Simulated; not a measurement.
# LiGeH3: what a guessed cell relaxes into, part 4 of 4

Aim: relax a trial structure of LiGeH3 and see where it ends.

DFT PBE, scalar-relativistic, plane waves, PAW.

### 5 Variant: mp_grid.grid [8, 8, 4]

input.yaml reads:

```yaml
crystal:
  lattice:
    - [4.2604641775, 0.0, 0.0]
    - [-2.1302320888, 3.6896702097, 0.0]
    - [0.0, 0.0, 6.1429833971]
  atoms:
    - { symbol: Li, position: [0.3333333333, 0.6666666667, 0.75] }
    - { symbol: Li, position: [0.6666666667, 0.3333333333, 0.25] }
    - { symbol: Ge, position: [0.0, 0.0, 0.0] }
    - { symbol: Ge, position: [0.0, 0.0, 0.5] }
    - { symbol: H, position: [0.8394890999, 0.6789781998, 0.75] }
    - { symbol: H, position: [0.3210218002, 0.1605109001, 0.75] }
    - { symbol: H, position: [0.8394890999, 0.1605109001, 0.75] }
    - { symbol: H, position: [0.1605109001, 0.3210218002, 0.25] }
    - { symbol: H, position: [0.6789781998, 0.8394890999, 0.25] }
    - { symbol: H, position: [0.1605109001, 0.8394890999, 0.25] }
basis:
  ecutwfc: 420
kpoints:
  mp_grid: { grid: [8, 8, 4] }
hamiltonian:
  xc: pbe
scf:
  occupations: { method: gaussian, width: 0.1 }
output:
  forces: true
  eigenvalues: true
  stress: true
```

Started as:

```bash
$ dft run input.yaml --threads 1 --pin off --max-ram 2048MiB --backend cpu --events-out ev --progress --plain --runs-dir out
```

The log of the run (excerpt; [...] marks lines left out):

```text
Warning: RAYON_NUM_THREADS=1 ignored (pool sized by the plan → 1); use --threads N
[...]
Pseudopotentials: kind: paw
Pseudopotential: Li, paw, valence charge 3, recommended cutoff 420 eV (normal), Li.paw
Pseudopotential: Ge, paw, valence charge 14, recommended cutoff 420 eV (normal), Ge.paw
Pseudopotential: H, paw, valence charge 1, recommended cutoff 420 eV (normal), H.paw
Functional definition: PBE
[...]
Crystal: 10 atoms, lattice volume = 96.566 Å³
[...]
  atom   5  H      0.00000000    -0.16500898     0.00000000
  atom   6  H      0.14290197     0.08250449     0.00000000
  atom   7  H     -0.14290197     0.08250449     0.00000000
  atom   8  H     -0.00000000     0.16500898     0.00000000
[...]
--- Stress (GPa, compression-positive) ---
       -0.031503      -0.000000       0.000000
       -0.000000      -0.031503       0.000000
        0.000000       0.000000      -1.881746
  P = ⅓ Tr σ = -0.6483 GPa (-6.483 kbar)
--- Band table (eV; the first three rows and the last of 30) ---
[...]
```

It took 5.3 s on 1 thread of Arm Neoverse V1, shared host; peak memory 0.36 GiB.

| run | ending | energy change | pressure (GPa) | gap (eV) | force (eV/Å) | cycles | time |
| --- | --- | --- | --- | --- | --- | --- | --- |
| step 4 | converged | 0 | 0.0 | 0.00 | 0.00 | - | 71 s |
| variant | converged | +15.0 meV/atom | -0.6 | 0.00 | 0.17 | 7 | 5.3 s |

Changing the k-point mesh moves the energy by +15.0 meV/atom, and the pressure goes from 0.0 to -0.6 GPa and the largest force goes from 0.00 to 0.17 eV/Å. Sampling errors of the energy have no fixed sign. The variant is not converged in its settings.

### 6 Outcome

What follows sums up all 4 parts. Changes of volume or cell count from the first structure of part 1.

```
                                                              quantity                                                                       value
                                symmetry at the end (tolerance 0.05 Å)                                              space group P6_3/mmc (No. 194)
                                                     conventional cell  a = 4.260 Å, b = 4.260 Å, c = 6.143 Å, α = 90.00°, β = 90.00°, γ = 120.00°
                                                                volume                                                                9.66 Å³/atom
energy over the elements (uncorrected; H, N, O, F and Cl as molecules)                                                               +0.26 eV/atom
                                                       gap on the mesh                                                                none (metal)
```

In words: The space group P6_3/mmc (No. 194) is kept, and the volume per atom shrinks by 34.8 % from the first guess. With a positive formation energy it can't be a ground state. No finished test with a distortion of lower symmetry is shown, so the end may be a saddle point.
